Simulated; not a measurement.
# Cs3Nb: one candidate structure, part 2 of 3

Aim: relax Cs3Nb from this start, BiF3 (D0_3) type (Fm-3m, No. 225), and see where it ends.

DFT PBE, scalar-relativistic, plane waves, PAW. Earlier steps stand in the parts before.

## (4) Variant: lower_state_search standard

Contents of input.yaml:

```yaml
crystal:
  lattice:
    - [0.0, 4.4303539786, 4.4303539786]
    - [4.4303539786, 0.0, 4.4303539786]
    - [4.4303539786, 4.4303539786, 0.0]
  atoms:
    - { symbol: Cs, position: [0.5, 0.5, 0.5] }
    - { symbol: Cs, position: [0.25, 0.25, 0.25] }
    - { symbol: Cs, position: [0.75, 0.75, 0.75] }
    - { symbol: Nb, position: [0.0, 0.0, 0.0] }
basis:
  ecutwfc: 420
kpoints:
  mp_grid: { grid: [10, 10, 10] }
hamiltonian:
  xc: pbe
scf:
  occupations: { method: gaussian, width: 0.1 }
  lower_state_search: standard
output:
  forces: true
  eigenvalues: true
  stress: true
relax:
  adjacent_minimum: "off"
  f_tol: 0.01
  max_steps: 80
  cell: { stress_tol: 0.05 }
```

Started as:

```console
> dft run input.yaml --threads 1 --pin off --max-ram 2560MiB --backend cpu --events-out ev --progress --plain --runs-dir out
```

The program printed, cut to the lines that bear on the results:

```text
Warning: RAYON_NUM_THREADS=1 ignored (pool sized by the plan → 1); use --threads N
[...]
Pseudopotentials: kind: paw
Pseudopotential: Cs, paw, valence charge 9, recommended cutoff 420 eV (normal), Cs.paw
Pseudopotential: Nb, paw, valence charge 13, recommended cutoff 420 eV (normal), Nb.paw
Functional definition: PBE
[...]
Crystal: 4 atoms, lattice volume = 173.918 Å³
[...]
  cell:  # Å, volume = 220.3954 Å³
    - [-1.3036985957081718e-33, 4.794288370355814, 4.794288370355813]
    - [4.794288370355814, -9.47022769447427e-34, 4.794288370355813]
    - [4.794288370355814, 4.794288370355814, 1.4267041692107653e-33]
  atoms:
    - { symbol: Cs, position: [0.5, 0.5, 0.4999999999999999] }
    - { symbol: Cs, position: [0.25, 0.25, 0.24999999999999994] }
    - { symbol: Cs, position: [0.7500000000000002, 0.7500000000000002, 0.7499999999999996] }
    - { symbol: Nb, position: [-3.7839226503125616e-35, 1.3610234873113768e-34, -7.95274693147217e-36] }
```

Wall time 56 s (1 thread of AMD EPYC 7B13 (Zen 3), shared host); peak memory 0.64 GiB.

| run | ending | energy change | pressure (GPa) | gap (eV) | force (eV/Å) | cycles | time |
| --- | --- | --- | --- | --- | --- | --- | --- |
| step 3 | converged | 0 | 0.0 | 0.00 | 0.00 | - | 57 s |
| variant | converged | 0.0 meV/atom | 0.0 | 0.00 | 0.00 | - | 56 s |

The changed input (search for lower states) leaves the energy the same to the digits printed.

## (5) Relaxing again on a mesh for the new cell

Contents of input.yaml:

```yaml
crystal:
  lattice:
    - [0.0, 4.7942883704, 4.7942883704]
    - [4.7942883704, 0.0, 4.7942883704]
    - [4.7942883704, 4.7942883704, 0.0]
  atoms:
    - { symbol: Cs, position: [0.5, 0.5, 0.5] }
    - { symbol: Cs, position: [0.25, 0.25, 0.25] }
    - { symbol: Cs, position: [0.75, 0.75, 0.75] }
    - { symbol: Nb, position: [0.0, 0.0, 0.0] }
basis:
  ecutwfc: 420
kpoints:
  mp_grid: { grid: [8, 8, 8] }
hamiltonian:
  xc: pbe
scf:
  occupations: { method: gaussian, width: 0.1 }
output:
  forces: true
  stress: true
  eigenvalues: true
  write_density: true
  write_potential: true
  elf: true
  volumetric_format: npy
relax:
  adjacent_minimum: "off"
  f_tol: 0.01
  max_steps: 80
  cell: { stress_tol: 0.05 }
```

Started as:

```console
> dft run input.yaml --threads 1 --pin off --max-ram 2560MiB --backend cpu --events-out ev --progress --plain --runs-dir out
```

The program printed, cut to the lines that bear on the results:

```text
Warning: RAYON_NUM_THREADS=1 ignored (pool sized by the plan → 1); use --threads N
[...]
Pseudopotentials: kind: paw
Pseudopotential: Cs, paw, valence charge 9, recommended cutoff 420 eV (normal), Cs.paw
Pseudopotential: Nb, paw, valence charge 13, recommended cutoff 420 eV (normal), Nb.paw
Functional definition: PBE
[...]
Crystal: 4 atoms, lattice volume = 220.395 Å³
[...]
  F+E_penalty+E_count = -21558.29688848 eV   max|allowed force component| = 1.735e-18 eV/Å   (the final SCF, on the basis selected at the relaxed cell)
  cell:  # Å, volume = 220.3954 Å³
    - [0.0, 4.7942883704, 4.7942883704]
    - [4.7942883704, 0.0, 4.7942883704]
    - [4.7942883704, 4.7942883704, 0.0]
  atoms:
    - { symbol: Cs, position: [0.5, 0.5, 0.5] }
    - { symbol: Cs, position: [0.25, 0.25, 0.25] }
    - { symbol: Cs, position: [0.75, 0.75, 0.75] }
    - { symbol: Nb, position: [0.0, 0.0, 0.0] }
```

Run time: 16 s. Hardware: 1 thread of AMD EPYC 7B13 (Zen 3), shared host; peak memory 0.59 GiB.

Step by step:

```
step  E - E(step 1) (eV/cell)  largest force component (eV/Å)  pressure (GPa)  volume (Å³)
   1                   0.0000                          0.0000            0.00       220.40
   2                   0.0000                          0.0000            0.00       220.40
```

Step 1 is the start. Step 2 repeats the geometry before it on a plane-wave basis chosen anew for that cell, so its energy need not be comparable with the rows above.

Lengths and angles in the start's conventional setting:

|  | before | after | change |
| --- | --- | --- | --- |
| a (Å) | 9.589 | 9.589 | 0.0 % |
| b (Å) | 9.589 | 9.589 | 0.0 % |
| c (Å) | 9.589 | 9.589 | 0.0 % |
| volume (Å³/atom) | 55.10 | 55.10 | 0.0 % |
| shortest distance (Å) | 4.152 | 4.152 | 0.0 % |
| space group (0.01 Å) | Fm-3m | Fm-3m | same |

Forces and stress were held to the start's 48 operations: a distortion of lower symmetry was not tested.

Axes a, b and c in the maps are those of this run's conventional cell (a, b, c = 9.589, 9.589, 9.589 Å).

Density in a lattice plane of the grid's cell (edges 9.59 and 9.59 Å, at 0.000 of the third edge), which holds Cs and Nb.

Ten even steps from ' ' (-0.06 e/Å³) to '@' (5.07 e/Å³):
```
%%**..              ..::..::..              ..**
....                  ......                  ..
                                                
                                                
                                                
                                                
                                                
....                  ......                  ..
..::..              ..**%%**..              ..::
  ..::              --@@%%@@--              ::..
..::..              ..**%%**..              ..::
....                  ......                  ..
                                                
                                                
                                                
                                                
                                                
....                  ......                  ..
%%**..              ..::..::..              ..**
%%@@--              ::..  ..::              --@@
```
Columns run along the first of these edges and rows up along the second, over one cell in 24 and 20 even steps from the bottom left corner. Atoms in the plane (fractional): Cs at (0.00, 0.50), Cs at (0.50, 0.00), Nb at (0.00, 0.00), Nb at (0.50, 0.50).

ELF in the same plane.

Ten even steps from '0' (0.04) to '9' (0.89):
```
885245301897489810354258
641244200489998400244214
433332100024542000123333
655321000000000000012355
332100000123332100000123
000000012355655321000000
542000123333433332100024
998400244214641244200489
479810354258885245301898
029920365387078356302992
489810354258885245301897
998400244214641244200489
542000123333433332100024
000000012355655321000000
332100000123332100000123
655321000000000000012355
433332100024542000123333
641244200489998400244214
885245301898479810354258
078356302992029920365387
```
Columns run along the first of these edges and rows up along the second, over one cell in 24 and 20 even steps from the bottom left corner. Atoms in the plane (fractional): Cs at (0.00, 0.50), Cs at (0.50, 0.00), Nb at (0.00, 0.00), Nb at (0.50, 0.50).

Both are smooth fields of the valence electrons: close to the nuclei they are not physical.

Outside the cores ELF peaks at 0.58 between the atoms, 2.0 Å from Nb.

## (6) Reference for the rattle test

Contents of input.yaml:

```yaml
crystal:
  lattice:
    - [0.0, -4.7942883704, -4.7942883704]
    - [-4.7942883704, 0.0, -4.7942883704]
    - [4.7942883704, 4.7942883704, -9.5885767408]
  atoms:
    - { symbol: Cs, position: [0.25, 0.25, 0.25] }
    - { symbol: Cs, position: [0.75, 0.75, 0.75] }
    - { symbol: Cs, position: [0.625, 0.625, 0.125] }
    - { symbol: Cs, position: [0.125, 0.125, 0.625] }
    - { symbol: Cs, position: [0.875, 0.875, 0.375] }
    - { symbol: Cs, position: [0.375, 0.375, 0.875] }
    - { symbol: Nb, position: [0.0, 0.0, 0.0] }
    - { symbol: Nb, position: [0.5, 0.5, 0.5] }
basis:
  ecutwfc: 420
kpoints:
  mp_grid: { grid: [6, 6, 6] }
hamiltonian:
  xc: pbe
scf:
  occupations: { method: gaussian, width: 0.1 }
output:
  forces: true
  stress: true
  eigenvalues: true
```

Started as:

```console
> dft run input.yaml --threads 1 --pin off --max-ram 2560MiB --backend cpu --events-out ev --progress --plain --runs-dir out
```

The program printed, cut to the lines that bear on the results:

```text
[...]
SCF converged after 10 iterations
Free energy (F): -43116.594368 eV
[...]
E sigma→0 (E₀):  -43116.495883 eV
Entropy (-TS):   -0.196971 eV (-24.621 meV/atom)
Fermi energy:    5.696736 eV
[...]
--- Forces (eV/Å), atoms counted from 1 ---
  atom   1  Cs     0.00000000     0.00000000     0.00000000
  atom   2  Cs     0.00000000     0.00000000     0.00000000
  atom   3  Cs    -0.00021477    -0.00021477     0.00021477
[...]
  atom   5  Cs     0.00021477     0.00021477    -0.00021477
  atom   6  Cs     0.00021477     0.00021477    -0.00021477
  atom   7  Nb    -0.00000000     0.00000000    -0.00000000
  atom   8  Nb    -0.00000000     0.00000000     0.00000000
[...]
--- Stress (GPa, compression-positive) ---
        0.004585       0.001777      -0.001777
        0.001777       0.004585      -0.001777
       -0.001777      -0.001777       0.004585
  P = ⅓ Tr σ = 0.0046 GPa (0.046 kbar)
--- Band table (eV; the first three rows and the last of 32) ---
[...]
```

Wall time 32 s (1 thread of AMD EPYC 7B13 (Zen 3), shared host); peak memory 0.92 GiB.

The cell is 2 times the relaxed one, so that distortions of longer period can show.

(Part 2 of 3 ends here.)
